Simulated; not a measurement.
Born–Oppenheimer molecular dynamics of a periodic cell of 21 atoms, Cu₃As₄O₁₄ (host Cu2As2O7, host structure C2/m, one Cu atom removed), cell charge -1. It goes on from the last frame of an earlier run, with new velocities.

The calculation used DFT PBE-D3(BJ), scalar-relativistic, plane waves, PAW. Settings: cutoff 420 eV, k mesh 2x2x1, fermi-dirac smearing 0.05 eV, no spin polarisation.

```
ensemble        : NVT, Nosé–Hoover chain
time step       : 1 fs
steps asked     : 170
set temperature : 1950 K
thermostat      : time constant 200 fs, chain length 1
seed            : 4398
```

Frames 1 fs apart, positions in Å, forces in eV/Å.

Velocities at 50.0 fs (Å/ps):

```
Cu 0.18 -4.16 -3.35
Cu 2.88 -9.09 -4.96
As 0.73 1.31 4.77
As -0.10 2.48 2.51
O 11.32 -3.44 -10.15
O -5.08 6.62 -20.10
O 9.22 -0.89 -1.23
O 3.07 -15.11 3.21
O -3.04 5.74 9.73
O -7.08 1.56 -6.92
O -5.21 -17.70 3.59
Cu -2.50 4.38 -8.40
As 0.48 1.61 5.15
As -4.20 4.46 11.38
O 12.11 1.57 -21.80
O -2.81 1.15 -12.70
O 0.13 5.59 5.67
O 1.22 -3.90 5.77
O -2.68 -7.59 1.47
O -2.74 6.33 -1.24
O 3.77 9.06 -0.42
```

```xyz
21
Lattice="1.8500 4.1627 4.6162 1.8500 -4.1627 4.6162 7.2722 0.0000 0.0000" Properties=species:S:1:pos:R:3:forces:R:3 time_fs=50.0 energy_less_start_eV=1.087 T=1543
Cu 2.723 1.439 2.388 -0.05 -0.63 0.97
Cu 3.110 -1.796 2.438 -1.75 2.27 -1.48
As 5.565 0.199 0.411 3.93 2.43 6.03
As 7.219 0.101 4.274 0.27 -1.59 1.92
O 7.083 -2.767 6.151 -0.67 0.79 0.11
O 7.835 0.609 2.863 0.23 0.97 -0.45
O 6.489 -1.462 4.078 -0.10 -1.58 -0.19
O 7.290 3.156 6.269 0.39 -1.38 -0.26
O -0.044 1.143 -0.375 -1.72 -0.79 1.10
O 3.557 -0.128 3.467 -1.00 -0.46 -0.42
O 2.173 0.058 1.203 0.26 -0.73 -2.41
Cu 7.628 1.463 7.279 1.80 0.35 -0.49
As 4.095 0.021 5.088 0.97 1.11 0.55
As 4.924 -0.005 8.789 2.38 1.97 3.03
O 3.707 1.461 5.916 -1.22 0.06 0.65
O 3.842 -3.392 2.828 1.78 -1.54 0.75
O 2.482 2.661 4.093 -0.57 -2.42 -1.04
O 3.908 -1.286 6.124 -0.34 0.70 -1.19
O 5.677 0.815 4.823 1.10 0.43 -0.34
O 8.397 -0.166 8.434 -4.01 -1.16 -5.94
O 8.338 -0.016 5.644 -1.68 1.18 -0.90
21
Lattice="1.8500 4.1627 4.6162 1.8500 -4.1627 4.6162 7.2722 0.0000 0.0000" Properties=species:S:1:pos:R:3:forces:R:3 time_fs=51.0 energy_less_start_eV=1.044 T=1560
Cu 2.723 1.435 2.385 -0.04 -0.72 1.04
Cu 3.113 -1.805 2.433 -1.81 2.49 -1.49
As 5.566 0.201 0.416 3.67 1.85 5.43
As 7.219 0.103 4.277 0.56 -1.39 1.24
O 7.095 -2.770 6.141 -0.79 1.07 0.45
O 7.830 0.616 2.843 -0.06 0.74 0.26
O 6.498 -1.464 4.077 -0.09 -1.53 -0.21
O 7.293 3.140 6.272 0.34 -1.14 -0.47
O -0.048 1.149 -0.365 -1.59 -0.80 1.02
O 3.549 -0.126 3.459 -0.88 -0.47 -0.14
O 2.168 0.040 1.206 0.30 -0.56 -2.39
Cu 7.626 1.467 7.271 1.85 0.29 -0.38
As 4.095 0.023 5.093 0.84 0.63 0.11
As 4.920 0.000 8.800 2.54 2.03 2.72
O 3.719 1.462 5.895 -1.42 0.36 0.92
O 3.840 -3.391 2.815 1.68 -1.81 1.11
O 2.482 2.666 4.098 -0.64 -2.45 -1.07
O 3.909 -1.290 6.130 -0.35 0.84 -1.30
O 5.674 0.807 4.825 1.27 0.46 -0.41
O 8.393 -0.160 8.431 -3.70 -1.03 -5.50
O 8.341 -0.007 5.643 -1.69 1.16 -0.93
21
Lattice="1.8500 4.1627 4.6162 1.8500 -4.1627 4.6162 7.2722 0.0000 0.0000" Properties=species:S:1:pos:R:3:forces:R:3 time_fs=52.0 energy_less_start_eV=1.002 T=1577
Cu 2.724 1.430 2.382 -0.03 -0.80 1.09
Cu 3.115 -1.814 2.428 -1.85 2.69 -1.48
As 5.568 0.202 0.422 3.26 1.19 4.57
As 7.219 0.105 4.280 0.80 -1.24 0.60
O 7.105 -2.773 6.131 -0.92 1.38 0.82
O 7.825 0.624 2.823 -0.30 0.53 0.89
O 6.507 -1.466 4.075 -0.07 -1.47 -0.23
O 7.296 3.124 6.275 0.27 -0.90 -0.68
O -0.052 1.154 -0.354 -1.46 -0.82 0.94
O 3.542 -0.125 3.452 -0.76 -0.49 0.12
O 2.163 0.022 1.207 0.35 -0.38 -2.35
Cu 7.624 1.472 7.262 1.92 0.21 -0.26
As 4.096 0.025 5.098 0.72 0.15 -0.31
As 4.917 0.005 8.812 2.64 1.99 2.42
O 3.730 1.464 5.874 -1.61 0.68 1.18
O 3.839 -3.391 2.804 1.57 -2.03 1.43
O 2.481 2.669 4.103 -0.67 -2.41 -1.10
O 3.910 -1.293 6.134 -0.36 0.95 -1.40
O 5.673 0.800 4.826 1.42 0.48 -0.48
O 8.387 -0.154 8.424 -3.24 -0.84 -4.82
O 8.343 0.003 5.642 -1.68 1.14 -0.95
21
Lattice="1.8500 4.1627 4.6162 1.8500 -4.1627 4.6162 7.2722 0.0000 0.0000" Properties=species:S:1:pos:R:3:forces:R:3 time_fs=53.0 energy_less_start_eV=0.970 T=1590
Cu 2.724 1.426 2.379 -0.04 -0.86 1.14
Cu 3.117 -1.822 2.422 -1.89 2.85 -1.47
As 5.569 0.204 0.428 2.75 0.47 3.54
As 7.219 0.107 4.283 0.99 -1.12 0.02
O 7.115 -2.775 6.122 -1.05 1.69 1.20
O 7.820 0.631 2.803 -0.50 0.35 1.43
O 6.516 -1.469 4.074 -0.04 -1.39 -0.25
O 7.300 3.107 6.277 0.19 -0.63 -0.89
O -0.058 1.158 -0.343 -1.31 -0.84 0.85
O 3.533 -0.124 3.445 -0.65 -0.50 0.35
O 2.158 0.003 1.207 0.40 -0.20 -2.29
Cu 7.622 1.476 7.254 2.00 0.10 -0.12
As 4.097 0.026 5.103 0.61 -0.31 -0.72
As 4.913 0.010 8.825 2.70 1.85 2.13
O 3.740 1.467 5.853 -1.78 1.00 1.43
O 3.838 -3.393 2.792 1.45 -2.20 1.72
O 2.480 2.671 4.107 -0.68 -2.28 -1.13
O 3.911 -1.296 6.138 -0.37 1.03 -1.47
O 5.672 0.793 4.827 1.54 0.49 -0.54
O 8.379 -0.150 8.415 -2.67 -0.62 -3.99
O 8.345 0.014 5.640 -1.66 1.11 -0.96
21
Lattice="1.8500 4.1627 4.6162 1.8500 -4.1627 4.6162 7.2722 0.0000 0.0000" Properties=species:S:1:pos:R:3:forces:R:3 time_fs=54.0 energy_less_start_eV=0.955 T=1597
Cu 2.724 1.421 2.376 -0.05 -0.91 1.18
Cu 3.119 -1.830 2.416 -1.90 2.98 -1.45
As 5.572 0.206 0.435 2.20 -0.24 2.45
As 7.219 0.109 4.286 1.13 -1.04 -0.50
O 7.125 -2.776 6.113 -1.19 2.01 1.58
O 7.814 0.639 2.784 -0.65 0.19 1.90
O 6.525 -1.473 4.072 -0.01 -1.28 -0.27
O 7.303 3.090 6.279 0.11 -0.35 -1.10
O -0.064 1.162 -0.331 -1.15 -0.86 0.77
O 3.524 -0.124 3.438 -0.53 -0.52 0.56
O 2.154 -0.015 1.206 0.45 -0.01 -2.21
Cu 7.620 1.481 7.245 2.09 -0.03 0.03
As 4.098 0.028 5.108 0.51 -0.74 -1.10
As 4.910 0.015 8.837 2.70 1.62 1.85
O 3.748 1.469 5.834 -1.93 1.30 1.66
O 3.839 -3.396 2.783 1.33 -2.32 1.97
O 2.479 2.671 4.110 -0.66 -2.08 -1.14
O 3.911 -1.298 6.141 -0.37 1.09 -1.52
O 5.672 0.786 4.827 1.63 0.50 -0.59
O 8.369 -0.145 8.403 -2.06 -0.38 -3.10
O 8.345 0.026 5.638 -1.63 1.07 -0.95
21
Lattice="1.8500 4.1627 4.6162 1.8500 -4.1627 4.6162 7.2722 0.0000 0.0000" Properties=species:S:1:pos:R:3:forces:R:3 time_fs=55.0 energy_less_start_eV=0.960 T=1595
Cu 2.724 1.417 2.374 -0.06 -0.94 1.21
Cu 3.121 -1.837 2.410 -1.90 3.07 -1.41
As 5.574 0.208 0.442 1.65 -0.92 1.37
As 7.220 0.111 4.288 1.23 -1.00 -0.97
O 7.133 -2.775 6.105 -1.32 2.31 1.94
O 7.808 0.647 2.767 -0.77 0.06 2.28
O 6.535 -1.478 4.070 0.01 -1.17 -0.29
O 7.307 3.073 6.280 0.02 -0.04 -1.30
O -0.071 1.166 -0.319 -0.99 -0.88 0.68
O 3.515 -0.123 3.432 -0.43 -0.54 0.74
O 2.149 -0.034 1.203 0.50 0.19 -2.11
Cu 7.619 1.485 7.237 2.18 -0.20 0.21
As 4.099 0.030 5.113 0.43 -1.11 -1.45
As 4.907 0.021 8.850 2.66 1.31 1.56
O 3.756 1.473 5.815 -2.05 1.57 1.85
O 3.840 -3.400 2.774 1.20 -2.39 2.18
O 2.478 2.671 4.113 -0.63 -1.82 -1.15
O 3.911 -1.299 6.143 -0.37 1.11 -1.55
O 5.673 0.780 4.827 1.68 0.51 -0.63
O 8.358 -0.141 8.390 -1.46 -0.15 -2.22
O 8.344 0.038 5.635 -1.57 1.03 -0.92
21
Lattice="1.8500 4.1627 4.6162 1.8500 -4.1627 4.6162 7.2722 0.0000 0.0000" Properties=species:S:1:pos:R:3:forces:R:3 time_fs=56.0 energy_less_start_eV=0.985 T=1587
Cu 2.724 1.412 2.371 -0.09 -0.94 1.24
Cu 3.122 -1.844 2.404 -1.88 3.12 -1.36
As 5.577 0.210 0.450 1.14 -1.53 0.37
As 7.220 0.113 4.291 1.29 -0.99 -1.40
O 7.141 -2.773 6.099 -1.44 2.56 2.25
O 7.802 0.655 2.751 -0.85 -0.05 2.58
O 6.543 -1.483 4.068 0.04 -1.04 -0.30
O 7.311 3.056 6.281 -0.08 0.29 -1.51
O -0.078 1.169 -0.306 -0.83 -0.91 0.59
O 3.506 -0.123 3.426 -0.33 -0.56 0.89
O 2.145 -0.052 1.199 0.55 0.38 -1.99
Cu 7.618 1.490 7.228 2.28 -0.38 0.40
As 4.099 0.031 5.118 0.36 -1.41 -1.75
As 4.905 0.026 8.863 2.58 0.95 1.26
O 3.763 1.478 5.798 -2.13 1.78 2.01
O 3.842 -3.406 2.767 1.05 -2.39 2.35
O 2.475 2.669 4.115 -0.58 -1.52 -1.15
O 3.911 -1.300 6.144 -0.37 1.09 -1.55
O 5.676 0.774 4.827 1.68 0.52 -0.65
O 8.346 -0.137 8.375 -0.90 0.05 -1.39
O 8.342 0.051 5.631 -1.50 0.98 -0.88
21
Lattice="1.8500 4.1627 4.6162 1.8500 -4.1627 4.6162 7.2722 0.0000 0.0000" Properties=species:S:1:pos:R:3:forces:R:3 time_fs=57.0 energy_less_start_eV=1.025 T=1572
Cu 2.724 1.407 2.369 -0.12 -0.93 1.25
Cu 3.123 -1.850 2.398 -1.84 3.12 -1.30
As 5.580 0.211 0.457 0.68 -2.04 -0.48
As 7.221 0.114 4.294 1.32 -1.01 -1.79
O 7.149 -2.770 6.094 -1.55 2.75 2.51
O 7.795 0.663 2.736 -0.90 -0.14 2.82
O 6.553 -1.489 4.066 0.06 -0.91 -0.32
O 7.315 3.038 6.280 -0.19 0.64 -1.72
O -0.086 1.171 -0.293 -0.66 -0.93 0.51
O 3.496 -0.124 3.420 -0.23 -0.58 1.02
O 2.142 -0.071 1.194 0.61 0.57 -1.84
Cu 7.618 1.494 7.220 2.38 -0.60 0.61
As 4.101 0.033 5.122 0.30 -1.62 -2.02
As 4.903 0.032 8.876 2.47 0.55 0.94
O 3.768 1.483 5.782 -2.19 1.92 2.12
O 3.845 -3.413 2.760 0.89 -2.35 2.49
O 2.473 2.666 4.116 -0.52 -1.19 -1.15
O 3.911 -1.300 6.144 -0.36 1.04 -1.54
O 5.679 0.768 4.826 1.62 0.53 -0.66
O 8.334 -0.133 8.359 -0.40 0.23 -0.65
O 8.340 0.064 5.627 -1.41 0.93 -0.82
21
Lattice="1.8500 4.1627 4.6162 1.8500 -4.1627 4.6162 7.2722 0.0000 0.0000" Properties=species:S:1:pos:R:3:forces:R:3 time_fs=58.0 energy_less_start_eV=1.073 T=1554
Cu 2.724 1.402 2.367 -0.15 -0.90 1.26
Cu 3.124 -1.856 2.391 -1.78 3.08 -1.23
As 5.583 0.213 0.464 0.28 -2.42 -1.17
As 7.222 0.116 4.296 1.33 -1.05 -2.15
O 7.155 -2.764 6.090 -1.64 2.85 2.68
O 7.787 0.671 2.723 -0.92 -0.21 3.01
O 6.562 -1.496 4.063 0.08 -0.78 -0.33
O 7.318 3.022 6.279 -0.30 1.00 -1.92
O -0.095 1.173 -0.280 -0.49 -0.94 0.42
O 3.487 -0.125 3.415 -0.13 -0.60 1.13
O 2.139 -0.089 1.188 0.67 0.76 -1.67
Cu 7.618 1.498 7.211 2.49 -0.83 0.83
As 4.101 0.034 5.127 0.25 -1.72 -2.24
As 4.902 0.038 8.889 2.34 0.13 0.62
O 3.772 1.490 5.767 -2.20 1.98 2.18
O 3.848 -3.422 2.756 0.72 -2.25 2.59
O 2.470 2.663 4.117 -0.45 -0.84 -1.13
O 3.911 -1.299 6.143 -0.34 0.96 -1.50
O 5.683 0.763 4.825 1.51 0.53 -0.64
O 8.321 -0.128 8.343 0.02 0.38 -0.01
O 8.336 0.078 5.622 -1.29 0.88 -0.73
21
Lattice="1.8500 4.1627 4.6162 1.8500 -4.1627 4.6162 7.2722 0.0000 0.0000" Properties=species:S:1:pos:R:3:forces:R:3 time_fs=59.0 energy_less_start_eV=1.124 T=1536
Cu 2.724 1.397 2.365 -0.18 -0.84 1.27
Cu 3.124 -1.861 2.385 -1.69 3.00 -1.14
As 5.586 0.214 0.472 -0.08 -2.66 -1.68
As 7.223 0.117 4.298 1.32 -1.11 -2.49
O 7.160 -2.758 6.088 -1.70 2.85 2.76
O 7.779 0.679 2.712 -0.92 -0.27 3.14
O 6.571 -1.503 4.061 0.10 -0.64 -0.34
O 7.322 3.005 6.276 -0.41 1.37 -2.11
O -0.103 1.175 -0.266 -0.33 -0.96 0.34
O 3.477 -0.126 3.411 -0.04 -0.63 1.23
O 2.136 -0.106 1.181 0.75 0.94 -1.47
Cu 7.618 1.503 7.203 2.59 -1.09 1.06
As 4.103 0.035 5.131 0.20 -1.72 -2.42
As 4.900 0.044 8.902 2.19 -0.29 0.27
O 3.774 1.498 5.753 -2.17 1.94 2.19
O 3.852 -3.432 2.753 0.54 -2.10 2.66
O 2.467 2.659 4.117 -0.38 -0.50 -1.11
O 3.910 -1.298 6.141 -0.33 0.85 -1.43
O 5.688 0.758 4.824 1.35 0.54 -0.61
O 8.308 -0.124 8.327 0.38 0.49 0.52
O 8.332 0.092 5.617 -1.15 0.82 -0.63
```

Of the whole run (170 fs, mean temperature of the second half 1876 K): The conserved energy stayed within 0.2 meV per atom of its start (net change 0.2 meV per atom), so the integration is sound. A run of 0.17 ps of so small a system gives no equilibrium averages. Limits of this set-up: coarse k mesh, charged cell in a uniform background, uncorrected.

The run took 16 min on 1 thread of Arm Neoverse V2, on a shared host, peak memory 0.7 GiB.
